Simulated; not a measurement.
**Cl₂FH₅OSi: search for a transition state**

Wanted: the transition state of a ligand exchange through a proton shuttle (form Si1–F7, H6–O9, H2–H8 and break Si1–H2, H6–F7, H8–O9). The guess is relaxed with those distances held, a saddle search follows, and vibrations and two downhill relaxations check it.

Program: an electronic-structure code, Gaussian basis. Level of theory: PBE0-D4, def2-SVP first, then def2-TZVP. These are calculated values, not measurements.

190 further runs of the same task are left out: 190 set aside as unsound or not needed.

## (1) The starting structure

The guess: 10 atoms, charge 0, spin multiplicity 1.

Atoms are counted from 1 here; the program's logs count them from 0.

Bond lengths: Si1–Cl3 2.058 Å, Si1–Cl4 2.170 Å, Si1–H5 1.470 Å, Si1–F7 1.652 Å, H6–O9 0.970 Å, H8–O9 1.168 Å, O9–H10 1.023 Å. Angles: Cl3–Si1–Cl4 119.2°, Cl3–Si1–H5 96.4°, Cl3–Si1–F7 136.1°, Cl4–Si1–H5 93.5°, Cl4–Si1–F7 102.6°, H5–Si1–F7 93.8°, H6–O9–H8 106.2°, H6–O9–H10 107.5°, H8–O9–H10 95.0°.

Coordinates:

```xyz
10

Si   -1.02810    0.47670   -0.62070
H     0.18940   -0.71380   -0.89810
Cl   -1.28410    0.56980   -2.66060
Cl    0.52160    1.67940    0.30730
H    -2.09630    1.42640   -0.27850
H     1.04990   -1.19350    1.67510
F    -1.43300   -0.58050    0.58250
H     0.97350   -0.99010   -0.02470
O     1.59680   -0.84670    0.95310
H     1.51030    0.17230    0.96470
```

Distances that are to change: Si1–F7 1.65 Å, H6–O9 0.97 Å, H2–H8 1.21 Å, Si1–H2 1.73 Å, H6–F7 2.78 Å, H8–O9 1.17 Å.

## (2) Relaxing the guess with the reacting distances held

Input file hold/in.yaml:

```yaml
crystal:
  periodic: [false, false, false]
  atoms:
    - {symbol: Si, position_ang: [-1.028100, 0.476700, -0.620700]}
    - {symbol: H, position_ang: [0.189400, -0.713800, -0.898100]}
    - {symbol: Cl, position_ang: [-1.284100, 0.569800, -2.660600]}
    - {symbol: Cl, position_ang: [0.521600, 1.679400, 0.307300]}
    - {symbol: H, position_ang: [-2.096300, 1.426400, -0.278500]}
    - {symbol: H, position_ang: [1.049900, -1.193500, 1.675100]}
    - {symbol: F, position_ang: [-1.433000, -0.580500, 0.582500]}
    - {symbol: H, position_ang: [0.973500, -0.990100, -0.024700]}
    - {symbol: O, position_ang: [1.596800, -0.846700, 0.953100]}
    - {symbol: H, position_ang: [1.510300, 0.172300, 0.964700]}
basis:
  gaussian: {orbitals: def2-SVP}
hamiltonian: {xc: pbe0, dispersion: d4}
relax: {f_tol: 0.04, max_steps: 150, escape_saddle: false, constraints: [{distance: [0, 6]}, {distance: [5, 8]}, {distance: [1, 7]}, {distance: [0, 1]}, {distance: [5, 6]}, {distance: [7, 8]}]}
```

The run is started by

```sh
$ dft run in.yaml --threads 8 --pin off --events-out ev --progress --plain --max-ram 19148MiB
```

After this run come: Force constants to start from; Saddle search in the small basis; Saddle search in triple zeta; Vibrations at the point found; Relaxing after a step of 0.30 Å one way along the mode; Relaxing after a step of 0.30 Å the other way along the mode.

What does the calculation give? Wanted: imaginary mode; barrier from the start side; barrier from the end side; energy of the step; pairs that change; zero-point energy at the saddle.

**Answer**, as computed:

```
                       quantity                                                                                     value
                 imaginary mode                                                                                 418i cm⁻¹
    barrier from the start side                                                                              112.8 kJ/mol
      barrier from the end side                                                                              158.9 kJ/mol
             energy of the step                                                                              -46.1 kJ/mol
              pairs that change  Si1–Cl4 formed, H2–H8 formed, O9–H10 formed, Si1–H2 broken, Cl4–H10 broken, H8–O9 broken
zero-point energy at the saddle                                                                                  1.535 eV
```

**Reading.** The point has a single imaginary mode (418i cm⁻¹), as a transition state must. The two relaxations don't end on the planned structures: the search found another step. At PBE0-D4/def2-TZVP the electronic barrier is 112.8 kJ/mol, about 46 kT at 298 K, and the step runs 46.1 kJ/mol downhill. A step off the saddle overshot and began above it in energy, so the link to its end is likely but not proven. The ends are the nearest minima, not always the lowest complexes.

Run times: 198 of the runs behind this (inputs of 2 to 10 atoms) took 0.1 s to 2.1 min of wall time each (median 0.68 s), on 8 threads of Arm Neoverse V1. Of these: PBE0-D4/def2-TZVP relaxation (6 runs, 2 to 5 atoms), 0.15 to 4.7 s each; PBE0-D4/def2-SVP (5 runs, 10 atoms), 0.7 to 36 s each; PBE0-D4/def2-TZVP vibrational analysis (9 runs, 2 to 10 atoms), 0.2 to 96 s each; PBE0-D4/def2-TZVP (2 runs, 10 atoms), 59 s to 1.9 min each. The times give a sense of scale, and aren't a controlled comparison. The hosts were shared, and the program was a development build.
